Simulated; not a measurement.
# LiF: the cost of one run

Program: an electronic-structure code. Level of theory: DFT PBE, scalar-relativistic, plane waves, PAW, unless a step names another level. These are calculated values, not measurements.

### Step 1. The starting structure

The structure is cubic, space group Fm-3m (No. 225). Conventional cell: a = 4.069 Å, b = 4.069 Å, c = 4.069 Å, α = 90.00°, β = 90.00°, γ = 90.00°. Around Li (site symmetry m-3m) lie 6 F at 2.03 Å. Around F (site symmetry m-3m) lie 6 Li at 2.03 Å.

As a file:

```
CELL_PARAMETERS angstrom
0.00000 2.03450 2.03450
2.03450 0.00000 2.03450
2.03450 2.03450 0.00000
ATOMIC_POSITIONS crystal
Li 0.50000 0.50000 0.50000
F 0.00000 0.00000 0.00000
```

The cell was relaxed beforehand at this level, from a generated guess; it is a trial structure. At a tolerance of 0.02 Å it has space group Fm-3m (No. 225); it has 8.42 Å³/atom, an uncorrected energy of -2.95 eV/atom over the elements and, on its mesh, gap 8.82 eV.

### Step 2. Level of theory: r2SCAN

File input.yaml:

```yaml
crystal:
  lattice:
    - [0.0, 2.0344994461, 2.0344994461]
    - [2.0344994461, 0.0, 2.0344994461]
    - [2.0344994461, 2.0344994461, 0.0]
  atoms:
    - { symbol: Li, position: [0.5, 0.5, 0.5] }
    - { symbol: F, position: [0.0, 0.0, 0.0] }
basis:
  ecutwfc: 500
kpoints:
  mp_grid: { grid: [10, 10, 10] }
  band_path:
    path:
      - [[0.0, 0.0, 0.0], [0.5, 0.0, 0.5], [0.625, 0.25, 0.625]]
      - [[0.375, 0.375, 0.75], [0.0, 0.0, 0.0], [0.5, 0.5, 0.5], [0.5, 0.25, 0.75], [0.5, 0.0, 0.5]]
    npoints: 14
hamiltonian:
  xc: r2scan
scf:
  occupations: { method: gaussian, width: 0.02 }
  n_extra_bands: 6
output:
  forces: true
  stress: true
  eigenvalues: true
  populations: true
  dos: { projected: true, de: 0.02, nscf_kmesh: { grid: [15, 15, 15] } }
  bader: true
  write_density: true
  write_potential: true
  elf: true
  volumetric_format: npy
```

Started as:

```
$ dft run input.yaml --threads 1 --pin off --max-ram 2560MiB --backend cpu --events-out ev --progress --plain --runs-dir out
```

Q: Estimate wall time and peak memory on 1 thread of Arm Neoverse V2, shared host.

About 9.8 s, with a peak of 0.32 GiB.
